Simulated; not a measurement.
# GeH4S: test of scalar relativity in Python

A script is to give a test of scalar relativity; the system is GeH4S. SMILES: [SH][GeH3].

Computed with an electronic-structure code, driven from Python. The levels of theory stand in the script.

## (1) Starting point

Bond lengths: S1–Ge2 2.282 Å, S1–H3 1.415 Å, Ge2–H4 1.472 Å, Ge2–H5 1.567 Å, Ge2–H6 1.566 Å. Angles: S1–Ge2–H4 110.0°, S1–Ge2–H5 108.6°, S1–Ge2–H6 109.9°, H4–Ge2–H5 108.8°, H4–Ge2–H6 110.0°, H5–Ge2–H6 109.4°, Ge2–S1–H3 88.7°.

The script holds or builds the structure itself.

## (2) The code

Input file x2c.py:

```python
import dft as az
import numpy as np

XC = 'hf'

geometry_ang = [
    ('S', (0.8925, -1.1624, 1.0518)),
    ('Ge', (-0.1828, 0.5012, -0.0816)),
    ('H', (0.5075, -2.0635, 0.031)),
    ('H', (-1.5966, 0.1426, -0.2829)),
    ('H', (0.4995, 0.6739, -1.4817)),
    ('H', (-0.078, 1.8442, 0.7172)),
]
geh4s = az.Crystal.molecule()
for symbol, xyz in geometry_ang:
    geh4s = geh4s.atom(symbol, xyz)

base = geh4s.calculation().functional(XC).forces()
sets = {'none': 'cc-pVTZ', 'scalar': 'cc-pVTZ-DK'}
found = {kind: base.basis(gaussian=basis).pseudopotentials(relativity=kind).run().report for kind, basis in sets.items()}
for kind, each in found.items():
    dipole = 4.803205 * np.linalg.norm(each['charge_distribution']['dipole_moment_e_ang'])
    print(f'{kind:7s} E = {each["free_energy_ev"]:.4f} eV  dipole {dipole:.3f} D  largest force component {np.abs(each["forces_ev_ang"]).max():.4f} eV/A')
print(f'relativity lowers the total energy by {found["none"]["free_energy_ev"] - found["scalar"]["free_energy_ev"]:.3f} eV')
```

## (3) Launch

Started as:

```console
$ python x2c.py
```

Log:

```text
none    E = -67356.1927 eV  dipole 1.515 D  largest force component 1.8759 eV/A
scalar  E = -67975.9762 eV  dipole 1.520 D  largest force component 1.8971 eV/A
relativity lowers the total energy by 619.783 eV
```

Wall time 6.6 s (1 thread of Arm Neoverse V1, shared host); peak memory 0.33 GiB.

## (4) Run by run

The 2 runs, in the order started:

```
run       basis  relativity  energy (eV)  SCF cycles  CPU time (s)
  1     cc-pVTZ        none  -67356.1927          17           2.9
  2  cc-pVTZ-DK      scalar  -67975.9762          18           3.2
```

## (5) What came out

```
                                 quantity       value
relativistic lowering of the total energy  619.783 eV
                            runs compared           2
```

What this shows: The total moves by -619.8 eV, nearly all in the cores, and the dipole from 1.51 to 1.52 D. The geometry is a force-field or estimated start, not a minimum of this method. The basis set changes with the Hamiltonian (a set recontracted for scalar relativity), and most of the change in the total lies in the cores.
